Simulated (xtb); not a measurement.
# C2H3AlClFO (SMILES FC1(Cl)[CH2][AlH][O]1) at GFN2-xTB

What is the vertical electron affinity of C2H3AlClFO at GFN2-xTB? 

The calculation is run with xtb 6.7.1.

7 further runs of the same task are left out: 1 that didn't finish, 6 set aside as unsound or not needed.

### 1 The molecule

C2H3AlClFO has 9 atoms, charge 0, and is taken as a singlet. As SMILES, `FC1(Cl)[CH2][AlH][O]1`. The shape was relaxed beforehand at GFN2-xTB.

Bond lengths: F1–C2 1.365 Å, C2–Cl3 1.779 Å, C2–C4 1.540 Å, C4–Al5 2.011 Å, C2–O6 1.375 Å, Al5–O6 1.722 Å, C4–H7 1.092 Å, C4–H8 1.093 Å, Al5–H9 1.505 Å. Some angles: F1–C2–Cl3 106.3°, F1–C2–C4 110.5°, F1–C2–O6 108.4°, Cl3–C2–C4 113.2°, Cl3–C2–O6 109.1°, C4–C2–O6 109.2°, C2–C4–Al5 78.0°, C4–Al5–O6 78.7°, C2–O6–Al5 93.3°, C2–C4–H7 110.6°.

### 2 Energy and gradient at GFN2-xTB

Input file geom.xyz:

```xyz
9

F      0.99384    -1.02286     1.32187
C      0.79514    -0.22119     0.23572
Cl     2.25970    -0.36266    -0.76465
C     -0.49015    -0.63097    -0.50791
Al    -0.98804     1.17525     0.22245
O      0.67172     1.07757     0.67029
H     -0.86106    -1.58806    -0.13620
H     -0.30598    -0.73462    -1.58065
H     -1.98657     2.26124     0.52209
```

On the command line:

```console
$ xtb geom.xyz --json --grad --gfn 2 --parallel 1 | tee geom.out
```

What it wrote:

```text
* xtb version 6.7.1
[...]
          :  # basis functions                  39          :
[...]
          :  # electrons                        34          :
[...]
          :  Hamiltonian                  GFN2-xTB          :
[...]
          :  net charge                          0          :
          :  unpaired electrons                  0          :
[...]
   *** convergence criteria satisfied after 15 iterations ***
[...]
         ::                     SUMMARY                     ::
         :::::::::::::::::::::::::::::::::::::::::::::::::::::
         :: total energy             -20.256046301482 Eh    ::
         :: gradient norm              0.000843498347 Eh/a0 ::
         :: HOMO-LUMO gap              3.786301950052 eV    ::
         ::.................................................::
         :: SCC energy               -20.352349410550 Eh    ::
         :: -> isotropic ES            0.074424497104 Eh    ::
         :: -> anisotropic ES         -0.004317195875 Eh    ::
         :: -> anisotropic XC         -0.009547299012 Eh    ::
         :: -> dispersion             -0.005824459091 Eh    ::
         :: repulsion energy           0.096303109068 Eh    ::
         :: add. restraining           0.000000000000 Eh    ::
         :: total charge               0.000000000000 e     ::
         :::::::::::::::::::::::::::::::::::::::::::::::::::::
[...]
        17        2.0000           -0.4234323             -11.5222 (HOMO)
        18                         -0.2842883              -7.7359 (LUMO)
[...]
     #   Z          covCN         q      C6AA      α(0)
     1   9 F        0.821    -0.222    11.465     4.000
     2   6 C        4.216     0.381    15.048     5.509
     3  17 Cl       0.959    -0.166   104.358    15.629
     4   6 C        3.674    -0.208    24.894     7.150
     5  13 Al       3.175     0.484    90.862    19.424
     6   8 O        1.606    -0.382    20.524     6.114
     7   1 H        0.924     0.101     1.780     2.086
     8   1 H        0.924     0.102     1.765     2.077
     9   1 H        0.888    -0.089     5.215     3.574
[...]
     #   Z sym  total        # sym  WBO       # sym  WBO       # sym  WBO
 ---------------------------------------------------------------------------
     1   9 F    1.071 --     2 C    0.937
     2   6 C    3.878 --     6 O    1.021     4 C    0.953     1 F    0.937
                             3 Cl   0.903
     3  17 Cl   1.043 --     2 C    0.903
     4   6 C    3.924 --     5 Al   0.978     2 C    0.953     7 H    0.923
                             8 H    0.915
     5  13 Al   3.200 --     6 O    1.094     4 C    0.978     9 H    0.888
     6   8 O    2.272 --     5 Al   1.094     2 C    1.021
     7   1 H    0.990 --     4 C    0.923
     8   1 H    0.990 --     4 C    0.915
     9   1 H    0.992 --     5 Al   0.888
 ---------------------------------------------------------------------------
[...]
molecular dipole:
                 x           y           z       tot (Debye)
 q only:       -1.637       0.105      -0.645
   full:       -1.504       0.173      -0.550       4.094
molecular quadrupole (traceless):
[...]
          | TOTAL ENERGY              -20.256046301482 Eh   |
          | GRADIENT NORM               0.000843498347 Eh/α |
          | HOMO-LUMO GAP               3.786301950052 eV   |
           -------------------------------------------------
[...]
```

Standard error:

```text
normal termination of xtb
```

Wall time 0.042 s (1 thread of Intel Xeon 6975P-C (Granite Rapids), shared host).

### 3 The doublet anion

Input file struc.xyz:

```xyz
9
start
F      0.99384    -1.02286     1.32187
C      0.79514    -0.22119     0.23572
Cl     2.25970    -0.36266    -0.76465
C     -0.49015    -0.63097    -0.50791
Al    -0.98804     1.17525     0.22245
O      0.67172     1.07757     0.67029
H     -0.86106    -1.58806    -0.13620
H     -0.30598    -0.73462    -1.58065
H     -1.98657     2.26124     0.52209
```

On the command line:

```console
$ xtb --grad --norestart --gfn 2 -c -1 -u 1 -- struc.xyz | tee run.log
```

What it wrote (excerpt; [...] marks lines left out):

```text
* xtb version 6.7.1
[...]
          :  # basis functions                  39          :
[...]
          :  # electrons                        35          :
[...]
          :  Hamiltonian                  GFN2-xTB          :
[...]
          :  net charge                         -1          :
          :  unpaired electrons                  1          :
[...]
   *** convergence criteria satisfied after 16 iterations ***
[...]
         ::                     SUMMARY                     ::
         :::::::::::::::::::::::::::::::::::::::::::::::::::::
         :: total energy             -20.427743292470 Eh    ::
         :: gradient norm              0.077459514195 Eh/a0 ::
         :: HOMO-LUMO gap              1.365842086288 eV    ::
         ::.................................................::
         :: SCC energy               -20.524046401538 Eh    ::
         :: -> isotropic ES            0.162921390390 Eh    ::
         :: -> anisotropic ES         -0.014660014427 Eh    ::
         :: -> anisotropic XC         -0.012162486143 Eh    ::
         :: -> dispersion             -0.007431636704 Eh    ::
         :: repulsion energy           0.096303109068 Eh    ::
         :: add. restraining           0.000000000000 Eh    ::
         :: total charge              -1.000000000000 e     ::
         :::::::::::::::::::::::::::::::::::::::::::::::::::::
[...]
        18        1.0000           -0.0614049              -1.6709 (HOMO)
        19                         -0.0112111              -0.3051 (LUMO)
[...]
molecular dipole:
                 x           y           z       tot (Debye)
 q only:       -0.704      -1.018      -0.654
   full:       -0.650      -1.157      -0.425       3.541
molecular quadrupole (traceless):
[...]
          | TOTAL ENERGY              -20.427743292470 Eh   |
          | GRADIENT NORM               0.077459514195 Eh/α |
          | HOMO-LUMO GAP               1.365842086288 eV   |
           -------------------------------------------------
[...]
```

Standard error:

```text
normal termination of xtb
```

Run time: 0.038 s. Hardware: 1 thread of Intel Xeon 6975P-C (Granite Rapids), shared host.

### 4 Results

Level: GFN2-xTB.

| quantity | value |
| --- | --- |
| singlet C2H3AlClFO: total energy | -20.25605 Eh |
| singlet C2H3AlClFO: dipole moment | 4.09 D |
| singlet C2H3AlClFO: HOMO energy | -11.52 eV |
| singlet C2H3AlClFO: LUMO energy | -7.74 eV |
| singlet C2H3AlClFO: HOMO–LUMO gap | 3.79 eV |
| singlet C2H3AlClFO: dispersion energy | -15.29 kJ/mol |
| singlet C2H3AlClFO: largest force on an atom | 0.024 eV/Å |
| singlet C2H3AlClFO: mean polarisability (D4 model) | 65.6 bohr³ |
| doublet anion: total energy | -20.42774 Eh |
| doublet anion: HOMO energy (partly filled) | -1.67 eV |
| doublet anion: LUMO energy | -0.31 eV |
| doublet anion: dispersion energy | -19.51 kJ/mol |
| doublet anion: largest force on an atom | 2.108 eV/Å |
| doublet anion: mean polarisability (D4 model) | 74.1 bohr³ |
| vertical electron affinity (to the doublet anion) | 4.672 eV |

At fixed nuclei the extra electron is bound by 4.67 eV (108 kcal/mol). A minimal valence basis can't be trusted even for the sign of an electron affinity. No empirical shift is applied, and without it xTB methods put this difference several eV too high. Mulliken charges (singlet C2H3AlClFO) run from -0.38 on O6 to +0.48 on Al5. Mulliken charges (doublet anion) run from -0.47 on O6 to +0.40 on C2.
